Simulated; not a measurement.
This script makes vertical energies of changing the electron count of C₃H₆BF, SMILES BC=C(C)F with the Python package of the program (0.2.0).

`c3h6bf_ip.py`:
```python
import dft as az
from ase import Atoms


def single_point(molecule, charge=0, unpaired=0):
    calc = molecule.calculation().basis(gaussian='def2-SVPD').functional('pbe').accuracy('medium')
    if charge:
        calc = calc.charge(charge)
    if unpaired:
        calc = calc.spin('collinear', total=unpaired)
    report = calc.run(threads=1).report
    if report['published_state_doubts']:
        print('  doubts:', report['published_state_doubts'])
    return report['free_energy_ev']

atoms = Atoms(['B', 'C', 'C', 'C', 'F', 'H', 'H', 'H', 'H', 'H', 'H'], positions=[
    (-0.7525, 1.4467, 1.335),
    (-0.3322, 0.1258, 0.7057),
    (0.1709, 0.0443, -0.5357),
    (0.7143, -1.2721, -1.0708),
    (0.359, 1.1464, -1.3122),
    (-1.2634, 1.5293, 2.4086),
    (-0.6749, 2.503, 0.7201),
    (-0.4062, -0.7488, 1.3051),
    (1.0561, -1.1373, -2.0479),
    (-0.2234, -1.9753, -1.0915),
    (1.4175, -1.719, -0.3959),
])
molecule = az.Crystal.molecule_from_ase(atoms)

parent = single_point(molecule, 0, 0)
cation = single_point(molecule, 1, 1)
print(f'E(N)   = {parent:.5f} eV')
print(f'E(N-1) = {cation:.5f} eV  (1 unpaired)')
print(f'vertical ionisation energy {cation - parent:.3f} eV')
anion = single_point(molecule, -1, 1)
print(f'E(N+1) = {anion:.5f} eV  (1 unpaired)')
print(f'vertical electron affinity {parent - anion:.3f} eV' + ('' if anion < parent else ' (unbound in this basis)'))
print(f'fundamental gap IP - EA = {cation + anion - 2 * parent:.3f} eV')
```

What does it cost to change the electron count at this fixed geometry?

At this unrelaxed geometry removing an electron costs 10.00 eV and adding one releases 0.14 eV.

What the script printed:

```console
$ python c3h6bf_ip.py
E(N)   = -6587.97082 eV
E(N-1) = -6577.97144 eV  (1 unpaired)
vertical ionisation energy 9.999 eV
E(N+1) = -6588.11563 eV  (1 unpaired)
vertical electron affinity 0.145 eV
fundamental gap IP - EA = 9.855 eV
```

Notes:
- These settings explore the input space; basis and method may be short of convergence.
- The geometry is a force-field or estimated start, not a minimum of this method, and the basis set is short of its limit. All parts are taken at fixed geometry, without zero-point energy. At an unrelaxed start these energies can be a whole eV from those at the minimum, and a small affinity can change sign.
- Finished in 36 s on 1 thread of Arm Neoverse V1 (shared host), peak memory 0.43 GiB.

(Lines on the test bed's own set-up are left out of the output.)
